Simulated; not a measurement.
# CdH: levels of theory, part 2 of 2

The task, for CdH: compare levels of theory; the runs are relaxing the atoms, batch in weak fields and harmonic vibrations.

Unrestricted Hartree-Fock, Gaussian basis aug-cc-pVTZ-PP-on-Cd, aug-cc-pVTZ, and further levels as typed in the inputs. Earlier steps stand in the parts before.

## 13. Harmonic vibrations

It takes the final geometry of step 12.

Contents of input.yaml:

```yaml
crystal:
  periodic: [false, false, false]
  atoms:
    - { symbol: Cd, position_ang: [0.0, 0.0, -0.87873111] }
    - { symbol: H, position_ang: [0.0, 0.0, 0.87873111] }
magnetization:
  spin_polarized: true
  initial_magnetization: 1
basis:
  gaussian: { orbitals: aug-cc-pVTZ-PP-on-Cd_aug-cc-pVTZ.json }
hamiltonian:
  xc: r2scan
phonons: {}
```

Run with:

```console
dft run input.yaml --threads 4 --pin off --max-ram 6144MiB --backend cpu --events-out ev --progress --plain --runs-dir out
```

The program printed, shortened:

```text
Warning: RAYON_NUM_THREADS=4 ignored (pool sized by the plan → 4); use --threads N
[...]
Functional definition: r2SCAN
[...]
544 factors; their error is unknown
[...]
mean field -4580.38700834 eV, -168.3261178586 hartree, gradient 1.0e-5 eV, S^2 0.763147; 0 other end points of the search recorded, 0 dependent functions left out
[...]
reference -4580.38703110 eV, -168.3261186950 hartree; 11, 10 occupied and 100, 101 virtual orbitals, 544 factors
[...]
reference -4580.38700763 eV, -168.3261178324 hartree; 11, 10 occupied and 100, 101 virtual orbitals, 544 factors
Total energy: -4580.38703110 eV, -168.3261186950 hartree
Atom 0 at     0.000000     0.000000    -0.878731 Å, force     0.000000     0.000000     0.000002 eV/Å
Atom 1 at     0.000000     0.000000     0.878731 Å, force    -0.000000    -0.000000    -0.000002 eV/Å
Dipole moment:    -0.000000     0.000000    -0.134441 e Å
Vibrations: 1427.07 cm⁻¹, zero-point energy 0.088467 eV
```

Wall time 10 s (4 threads of Arm Neoverse V1, shared host); peak memory 0.21 GiB.

Harmonic frequencies from the force constants, with rigid motions projected out (i: imaginary):

```tsv
mode	cm⁻¹	IR (km/mol)
1	1427	157.8
```

## 14. Relaxing the atoms: unrestricted B3LYP, Gaussian basis aug-cc-pVTZ-PP-on-Cd, aug-cc-pVTZ

Contents of input.yaml:

```yaml
relax:
  f_tol: 0.001
  max_steps: 200
crystal:
  periodic: [false, false, false]
  atoms:
    - { symbol: Cd, position_ang: [0.0, 0.0, -0.88] }
    - { symbol: H, position_ang: [0.0, 0.0, 0.88] }
magnetization:
  spin_polarized: true
  initial_magnetization: 1
basis:
  gaussian: { orbitals: aug-cc-pVTZ-PP-on-Cd_aug-cc-pVTZ.json }
hamiltonian:
  xc: { name: B3LYP }
output:
  orbitals: {}
```

Run with:

```console
dft run input.yaml --threads 4 --pin off --max-ram 6144MiB --backend cpu --events-out ev --progress --plain --runs-dir out
```

The program printed, shortened:

```text
Warning: RAYON_NUM_THREADS=4 ignored (pool sized by the plan → 4); use --threads N
[...]
Functional definition: B3LYP
[...]
569 factors; their error is unknown
[...]
mean field -4580.59029678 eV, -168.3335885709 hartree, gradient 2.9e-5 eV, S^2 0.757237; 0 other end points of the search recorded, 0 dependent functions left out
[...]
reference -4580.59049387 eV, -168.3335958140 hartree; 11, 10 occupied and 100, 101 virtual orbitals, 569 factors
[...]
reference -4580.59264922 eV, -168.3336750215 hartree; 11, 10 occupied and 100, 101 virtual orbitals, 569 factors
Total energy: -4580.59264922 eV, -168.3336750215 hartree
Atom 0 at    -0.000000     0.000000    -0.892428 Å, force    -0.000000     0.000000    -0.000006 eV/Å
Atom 1 at     0.000000    -0.000000     0.892428 Å, force     0.000000    -0.000000     0.000006 eV/Å
Dipole moment:    -0.000000    -0.000000    -0.152252 e Å
```

Run time: 3.9 s. Hardware: 4 threads of Arm Neoverse V1, shared host; peak memory 0.19 GiB.

Relaxation path:

| step | energy from step 1 (eV) | largest force component (eV/Å) |
| --- | --- | --- |
| 1 | 0.0000 | 0.1771 |
| 2 | -0.0022 | 0.0034 |
| 3 | -0.0022 | 0.0000 |

Step 1 is the start.

Before: Bond lengths: Cd1–H2 1.760 Å.

After: Bond lengths: Cd1–H2 1.785 Å.

## 15. Batch in weak fields

It takes final geometries of earlier steps.

Contents of input.yaml:

```yaml
magnetization:
  spin_polarized: true
  initial_magnetization: 1
hamiltonian:
  xc: { name: B3LYP }
batch:
  members: [f0p.yaml, f0m.yaml, f1p.yaml, f1m.yaml, f2p.yaml, f2m.yaml]
output:
  forces: true
# f0m.yaml, one of 6 members:
crystal:
  periodic: [false, false, false]
  atoms:
    - { symbol: Cd, position_ang: [0.0, 0.0, -0.89242796] }
    - { symbol: H, position_ang: [0.0, 0.0, 0.89242796] }
basis:
  gaussian:
    orbitals: aug-cc-pVTZ-PP-on-Cd_aug-cc-pVTZ.json
    point_charges:
      - { charge: 2.500062, position_ang: [60.0, 0.0, 0.0] }
      - { charge: -2.500062, position_ang: [-60.0, 0.0, 0.0] }
```

The program printed, shortened:

```text
Warning: RAYON_NUM_THREADS=4 ignored (pool sized by the plan → 4); use --threads N
[...]
Functional definition: B3LYP
[...]
Member 1: Total energy: -4580.59274112 eV, -168.3336783988 hartree
Member 1: Atom 0 at     0.000000     0.000000    -0.892428 Å, force    -0.001715     0.000000    -0.000004 eV/Å
Member 1: Atom 1 at     0.000000     0.000000     0.892428 Å, force     0.001709    -0.000000     0.000004 eV/Å
Member 1: Dipole moment:    -0.009197     0.000000    -0.152244 e Å
[...]
Member 4: Atom 1 at     0.000000     0.000000     0.892428 Å, force    -0.000000    -0.000000    -0.008043 eV/Å
Member 4: Dipole moment:     0.000000     0.000000    -0.140146 e Å
Member 5: Total energy: -4580.59580773 eV, -168.3337910947 hartree
Member 5: Atom 0 at     0.000000     0.000000    -0.892428 Å, force     0.000000     0.000000    -0.008181 eV/Å
Member 5: Atom 1 at     0.000000     0.000000     0.892428 Å, force    -0.000000    -0.000000     0.008194 eV/Å
Member 5: Dipole moment:     0.000000     0.000000    -0.164336 e Å
```

Run time: 6.8 s. Hardware: 4 threads of Arm Neoverse V1, shared host; peak memory 0.52 GiB.

## 16. Harmonic vibrations

It takes the final geometry of step 15.

Contents of input.yaml:

```yaml
crystal:
  periodic: [false, false, false]
  atoms:
    - { symbol: Cd, position_ang: [0.0, 0.0, -0.89242796] }
    - { symbol: H, position_ang: [0.0, 0.0, 0.89242796] }
magnetization:
  spin_polarized: true
  initial_magnetization: 1
basis:
  gaussian: { orbitals: aug-cc-pVTZ-PP-on-Cd_aug-cc-pVTZ.json }
hamiltonian:
  xc: { name: B3LYP }
phonons: {}
```

Run with:

```console
dft run input.yaml --threads 4 --pin off --max-ram 6144MiB --backend cpu --events-out ev --progress --plain --runs-dir out
```

The program printed, shortened:

```text
Warning: RAYON_NUM_THREADS=4 ignored (pool sized by the plan → 4); use --threads N
[...]
Functional definition: B3LYP
[...]
569 factors; their error is unknown
[...]
mean field -4580.59245217 eV, -168.3336677801 hartree, gradient 3.2e-5 eV, S^2 0.757691; 0 other end points of the search recorded, 0 dependent functions left out
[...]
reference -4580.59264922 eV, -168.3336750215 hartree; 11, 10 occupied and 100, 101 virtual orbitals, 569 factors
[...]
reference -4580.59262821 eV, -168.3336742495 hartree; 11, 10 occupied and 100, 101 virtual orbitals, 569 factors
Total energy: -4580.59264922 eV, -168.3336750215 hartree
Atom 0 at     0.000000     0.000000    -0.892428 Å, force    -0.000000     0.000000    -0.000007 eV/Å
Atom 1 at     0.000000     0.000000     0.892428 Å, force     0.000000    -0.000000     0.000007 eV/Å
Dipole moment:    -0.000000     0.000000    -0.152254 e Å
Vibrations: 1349.44 cm⁻¹, zero-point energy 0.083655 eV
```

Wall time 7.2 s (4 threads of Arm Neoverse V1, shared host); peak memory 0.18 GiB.

Harmonic frequencies from the force constants, with rigid motions projected out (i: imaginary):

```tsv
mode	cm⁻¹	IR (km/mol)
1	1349	160.8
```

## 17. Relaxing the atoms: unrestricted PBE0, Gaussian basis aug-cc-pVTZ-PP-on-Cd, aug-cc-pVTZ

Contents of input.yaml:

```yaml
relax:
  f_tol: 0.001
  max_steps: 200
crystal:
  periodic: [false, false, false]
  atoms:
    - { symbol: Cd, position_ang: [0.0, 0.0, -0.88] }
    - { symbol: H, position_ang: [0.0, 0.0, 0.88] }
magnetization:
  spin_polarized: true
  initial_magnetization: 1
basis:
  gaussian: { orbitals: aug-cc-pVTZ-PP-on-Cd_aug-cc-pVTZ.json }
hamiltonian:
  xc: pbe0
```

Run with:

```console
dft run input.yaml --threads 4 --pin off --max-ram 6144MiB --backend cpu --events-out ev --progress --plain --runs-dir out
```

The program printed, shortened:

```text
Warning: RAYON_NUM_THREADS=4 ignored (pool sized by the plan → 4); use --threads N
[...]
Functional definition: PBE0
[...]
589 factors; their error is unknown
[...]
mean field -4578.63024024 eV, -168.2615578217 hartree, gradient 3.2e-5 eV, S^2 0.758731; 0 other end points of the search recorded, 0 dependent functions left out
[...]
reference -4578.63027568 eV, -168.2615591243 hartree; 11, 10 occupied and 100, 101 virtual orbitals, 589 factors
[...]
reference -4578.63032431 eV, -168.2615609112 hartree; 11, 10 occupied and 100, 101 virtual orbitals, 589 factors
Total energy: -4578.63032431 eV, -168.2615609112 hartree
Atom 0 at    -0.000000    -0.000000    -0.881784 Å, force     0.000000     0.000000    -0.000003 eV/Å
Atom 1 at     0.000000     0.000000     0.881784 Å, force    -0.000000    -0.000000     0.000003 eV/Å
Dipole moment:     0.000000    -0.000000    -0.145270 e Å
```

Wall time 3.6 s (4 threads of Arm Neoverse V1, shared host); peak memory 0.18 GiB.

The steps of the relaxation:

```
step  energy from step 1 (eV)  largest force component (eV/Å)
   1                   0.0000                          0.0273
   2                   0.0000                          0.0026
   3                   0.0000                          0.0000
```

Step 1 is the start.

Before: Bond lengths: Cd1–H2 1.760 Å.

After: Bond lengths: Cd1–H2 1.764 Å.

## 18. Batch in weak fields

It takes final geometries of earlier steps.

Contents of input.yaml:

```yaml
magnetization:
  spin_polarized: true
  initial_magnetization: 1
hamiltonian:
  xc: pbe0
batch:
  members: [f0p.yaml, f0m.yaml, f1p.yaml, f1m.yaml, f2p.yaml, f2m.yaml]
output:
  forces: true
# f0m.yaml, one of 6 members:
crystal:
  periodic: [false, false, false]
  atoms:
    - { symbol: Cd, position_ang: [0.0, 0.0, -0.88178368] }
    - { symbol: H, position_ang: [0.0, 0.0, 0.88178368] }
basis:
  gaussian:
    orbitals: aug-cc-pVTZ-PP-on-Cd_aug-cc-pVTZ.json
    point_charges:
      - { charge: 2.500062, position_ang: [60.0, 0.0, 0.0] }
      - { charge: -2.500062, position_ang: [-60.0, 0.0, 0.0] }
```

The program printed, shortened:

```text
Warning: RAYON_NUM_THREADS=4 ignored (pool sized by the plan → 4); use --threads N
[...]
Functional definition: PBE0
[...]
Member 3: Total energy: -4578.63041976 eV, -168.2615644191 hartree
Member 3: Atom 0 at     0.000000     0.000000    -0.881784 Å, force    -0.000000    -0.001658     0.000001 eV/Å
Member 3: Atom 1 at     0.000000     0.000000     0.881784 Å, force     0.000000     0.001651    -0.000001 eV/Å
Member 3: Dipole moment:     0.000000    -0.009553    -0.145262 e Å
[...]
Member 5: Atom 1 at     0.000000     0.000000     0.881784 Å, force    -0.000000     0.000000     0.009008 eV/Å
Member 5: Dipole moment:    -0.000000     0.000000    -0.157204 e Å
Member 4: Total energy: -4578.62754734 eV, -168.2614588596 hartree
Member 4: Atom 0 at     0.000000     0.000000    -0.881784 Å, force     0.000000    -0.000000     0.008853 eV/Å
Member 4: Atom 1 at     0.000000     0.000000     0.881784 Å, force    -0.000000     0.000000    -0.008867 eV/Å
Member 4: Dipole moment:    -0.000000     0.000000    -0.133313 e Å
```

Run time: 6.5 s. Hardware: 4 threads of Arm Neoverse V1, shared host; peak memory 0.53 GiB.

## 19. Harmonic vibrations

It takes the final geometry of step 18.

Contents of input.yaml:

```yaml
crystal:
  periodic: [false, false, false]
  atoms:
    - { symbol: Cd, position_ang: [0.0, 0.0, -0.88178368] }
    - { symbol: H, position_ang: [0.0, 0.0, 0.88178368] }
magnetization:
  spin_polarized: true
  initial_magnetization: 1
basis:
  gaussian: { orbitals: aug-cc-pVTZ-PP-on-Cd_aug-cc-pVTZ.json }
hamiltonian:
  xc: pbe0
phonons: {}
```

Run with:

```console
dft run input.yaml --threads 4 --pin off --max-ram 6144MiB --backend cpu --events-out ev --progress --plain --runs-dir out
```

The program printed, shortened:

```text
Warning: RAYON_NUM_THREADS=4 ignored (pool sized by the plan → 4); use --threads N
[...]
Functional definition: PBE0
[...]
589 factors; their error is unknown
[...]
mean field -4578.63028887 eV, -168.2615596090 hartree, gradient 2.9e-5 eV, S^2 0.758813; 0 other end points of the search recorded, 0 dependent functions left out
[...]
reference -4578.63032431 eV, -168.2615609112 hartree; 11, 10 occupied and 100, 101 virtual orbitals, 589 factors
[...]
reference -4578.63030047 eV, -168.2615600352 hartree; 11, 10 occupied and 100, 101 virtual orbitals, 589 factors
Total energy: -4578.63032431 eV, -168.2615609112 hartree
Atom 0 at     0.000000     0.000000    -0.881784 Å, force     0.000000     0.000000    -0.000001 eV/Å
Atom 1 at     0.000000     0.000000     0.881784 Å, force    -0.000000    -0.000000     0.000001 eV/Å
Dipole moment:     0.000000    -0.000000    -0.145272 e Å
Vibrations: 1438.06 cm⁻¹, zero-point energy 0.089148 eV
```

Wall time 7.1 s (4 threads of Arm Neoverse V1, shared host); peak memory 0.18 GiB.

Harmonic frequencies from the force constants, with rigid motions projected out (i: imaginary):

```tsv
mode	cm⁻¹	IR (km/mol)
1	1438	194.9
```

## 20. Relaxing the atoms: unrestricted wB97X-V, Gaussian basis aug-cc-pVTZ-PP-on-Cd, aug-cc-pVTZ

Contents of input.yaml:

```yaml
relax:
  f_tol: 0.001
  max_steps: 200
crystal:
  periodic: [false, false, false]
  atoms:
    - { symbol: Cd, position_ang: [0.0, 0.0, -0.88] }
    - { symbol: H, position_ang: [0.0, 0.0, 0.88] }
magnetization:
  spin_polarized: true
  initial_magnetization: 1
basis:
  gaussian: { orbitals: aug-cc-pVTZ-PP-on-Cd_aug-cc-pVTZ.json }
hamiltonian:
  xc: { name: wB97X-V }
```

Run with:

```console
dft run input.yaml --threads 4 --pin off --max-ram 6144MiB --backend cpu --events-out ev --progress --plain --runs-dir out
```

The program printed, shortened:

```text
Warning: RAYON_NUM_THREADS=4 ignored (pool sized by the plan → 4); use --threads N
[...]
Functional definition: wB97X-V
[...]
      + integral(e_c_pw_opposite_spin*poly(b97_u_opposite, cos0, cos1)) + vv10(b, c)
562 factors; their error is unknown
160 factors; integrals over basis functions are off by at most 5.1e-5 eV
[...]
reference -4577.90038213 eV, -168.2347360310 hartree; 11, 10 occupied and 100, 101 virtual orbitals, 562 factors
Total energy: -4577.90038213 eV, -168.2347360310 hartree
Atom 0 at    -0.000000     0.000000    -0.874360 Å, force     0.000000    -0.000000    -0.000115 eV/Å
Atom 1 at     0.000000    -0.000000     0.874360 Å, force    -0.000000    -0.000000     0.000115 eV/Å
Dipole moment:    -0.000000     0.000000    -0.164745 e Å
```

It took 10 s on 4 threads of Arm Neoverse V1, shared host; peak memory 0.27 GiB.

Relaxation path:

| step | energy from step 1 (eV) | largest force component (eV/Å) |
| --- | --- | --- |
| 1 | 0.0000 | 0.0938 |
| 2 | -0.0005 | 0.0186 |
| 3 | -0.0005 | 0.0001 |

Step 1 is the start.

Before: Bond lengths: Cd1–H2 1.760 Å.

After: Bond lengths: Cd1–H2 1.749 Å.

## 21. Batch in weak fields

It takes final geometries of earlier steps.

Contents of input.yaml:

```yaml
magnetization:
  spin_polarized: true
  initial_magnetization: 1
hamiltonian:
  xc: { name: wB97X-V }
batch:
  members: [f0p.yaml, f0m.yaml, f1p.yaml, f1m.yaml, f2p.yaml, f2m.yaml]
output:
  forces: true
# f0m.yaml, one of 6 members:
crystal:
  periodic: [false, false, false]
  atoms:
    - { symbol: Cd, position_ang: [0.0, 0.0, -0.8743598] }
    - { symbol: H, position_ang: [0.0, 0.0, 0.8743598] }
basis:
  gaussian:
    orbitals: aug-cc-pVTZ-PP-on-Cd_aug-cc-pVTZ.json
    point_charges:
      - { charge: 2.500062, position_ang: [60.0, 0.0, 0.0] }
      - { charge: -2.500062, position_ang: [-60.0, 0.0, 0.0] }
```

The program printed, shortened:

```text
Warning: RAYON_NUM_THREADS=4 ignored (pool sized by the plan → 4); use --threads N
[...]
Functional definition: wB97X-V
[...]
      + integral(e_c_pw_opposite_spin*poly(b97_u_opposite, cos0, cos1)) + vv10(b, c)
[...]
      + integral(e_c_pw_opposite_spin*poly(b97_u_opposite, cos0, cos1)) + vv10(b, c)
[...]
      + integral(e_c_pw_opposite_spin*poly(b97_u_opposite, cos0, cos1)) + vv10(b, c)
[...]
      + integral(e_c_pw_opposite_spin*poly(b97_u_opposite, cos0, cos1)) + vv10(b, c)
[...]
Member 4: Atom 1 at     0.000000     0.000000     0.874360 Å, force    -0.000000     0.000000    -0.010166 eV/Å
Member 4: Dipole moment:    -0.000000     0.000000    -0.153236 e Å
Member 5: Total energy: -4577.90378181 eV, -168.2348609669 hartree
Member 5: Atom 0 at     0.000000     0.000000    -0.874360 Å, force     0.000000    -0.000000    -0.010521 eV/Å
Member 5: Atom 1 at     0.000000     0.000000     0.874360 Å, force    -0.000000     0.000000     0.010536 eV/Å
Member 5: Dipole moment:    -0.000000     0.000000    -0.176218 e Å
```

Wall time 20 s (4 threads of Arm Neoverse V1, shared host); peak memory 0.85 GiB.

## 22. The runs side by side

The summary covers parts 1 to 2.

| step | level | energy above the lowest (eV) | charge | 2S+1 typed | ⟨S²⟩ | dipole (D) | bond (Å) | time |
| --- | --- | --- | --- | --- | --- | --- | --- | --- |
| 2 | unrestricted Hartree-Fock, Gaussian basis aug-cc-pVTZ-PP-on-Cd, aug-cc-pVTZ | 0.000 | 0 | 2 | 0.77 | 0.97 | 1.781 | 2 s |
| 4 | unrestricted Hartree-Fock, Gaussian basis aug-cc-pVTZ-PP-on-Cd, aug-cc-pVTZ | 0.000 | 0 | 2 | 0.77 | 0.97 | 1.781 | 4.1 s |
| 5 | unrestricted LDA, Gaussian basis aug-cc-pVTZ-PP-on-Cd, aug-cc-pVTZ | 0.000 | 0 | 2 | 0.75 | 0.45 | 1.753 | 2.5 s |
| 7 | unrestricted LDA, Gaussian basis aug-cc-pVTZ-PP-on-Cd, aug-cc-pVTZ | 0.000 | 0 | 2 | 0.75 | 0.45 | 1.753 | 4.6 s |
| 8 | unrestricted PBE, Gaussian basis aug-cc-pVTZ-PP-on-Cd, aug-cc-pVTZ | 0.000 | 0 | 2 | 0.76 | 0.61 | 1.781 | 3.1 s |
| 10 | unrestricted PBE, Gaussian basis aug-cc-pVTZ-PP-on-Cd, aug-cc-pVTZ | 0.000 | 0 | 2 | 0.76 | 0.61 | 1.781 | 6.2 s |
| 11 | unrestricted r2SCAN, Gaussian basis aug-cc-pVTZ-PP-on-Cd, aug-cc-pVTZ | 0.000 | 0 | 2 | 0.76 | 0.65 | 1.757 | 6.5 s |
| 13 | unrestricted r2SCAN, Gaussian basis aug-cc-pVTZ-PP-on-Cd, aug-cc-pVTZ | 0.000 | 0 | 2 | 0.76 | 0.65 | 1.757 | 10 s |
| 14 | unrestricted B3LYP, Gaussian basis aug-cc-pVTZ-PP-on-Cd, aug-cc-pVTZ | 0.000 | 0 | 2 | 0.76 | 0.73 | 1.785 | 3.9 s |
| 16 | unrestricted B3LYP, Gaussian basis aug-cc-pVTZ-PP-on-Cd, aug-cc-pVTZ | 0.000 | 0 | 2 | 0.76 | 0.73 | 1.785 | 7.2 s |
| 17 | unrestricted PBE0, Gaussian basis aug-cc-pVTZ-PP-on-Cd, aug-cc-pVTZ | 0.000 | 0 | 2 | 0.76 | 0.70 | 1.764 | 3.6 s |
| 19 | unrestricted PBE0, Gaussian basis aug-cc-pVTZ-PP-on-Cd, aug-cc-pVTZ | 0.000 | 0 | 2 | 0.76 | 0.70 | 1.764 | 7.1 s |
| 20 | unrestricted wB97X-V, Gaussian basis aug-cc-pVTZ-PP-on-Cd, aug-cc-pVTZ | n/a | 0 | 2 | 0.76 | 0.79 | 1.749 | 10 s |

Energies compare only among runs of one formula, size, charge, level and basis; each such set counts from its lowest member.

| quantity | value |
| --- | --- |
| mean polarisability (step 3) | 8.18 Å³ |
| harmonic frequencies (step 4) | 1495 cm⁻¹ |
| zero-point energy (step 4) | 0.093 eV |
| mean polarisability (step 6) | 7.14 Å³ |
| harmonic frequencies (step 7) | 1416 cm⁻¹ |
| zero-point energy (step 7) | 0.088 eV |
| mean polarisability (step 9) | 7.39 Å³ |
| harmonic frequencies (step 10) | 1349 cm⁻¹ |
| zero-point energy (step 10) | 0.084 eV |
| mean polarisability (step 12) | 7.22 Å³ |
| harmonic frequencies (step 13) | 1427 cm⁻¹ |
| zero-point energy (step 13) | 0.088 eV |
| mean polarisability (step 15) | 7.32 Å³ |
| harmonic frequencies (step 16) | 1349 cm⁻¹ |
| zero-point energy (step 16) | 0.084 eV |
| mean polarisability (step 18) | 7.45 Å³ |
| harmonic frequencies (step 19) | 1438 cm⁻¹ |
| zero-point energy (step 19) | 0.089 eV |
| mean polarisability (step 21) | 7.43 Å³ |

What this shows: In step 4 all modes are real: a minimum. In step 7 all modes are real: a minimum. In step 10 all modes are real: a minimum. In step 13 all modes are real: a minimum. In step 16 all modes are real: a minimum. In step 19 all modes are real: a minimum.
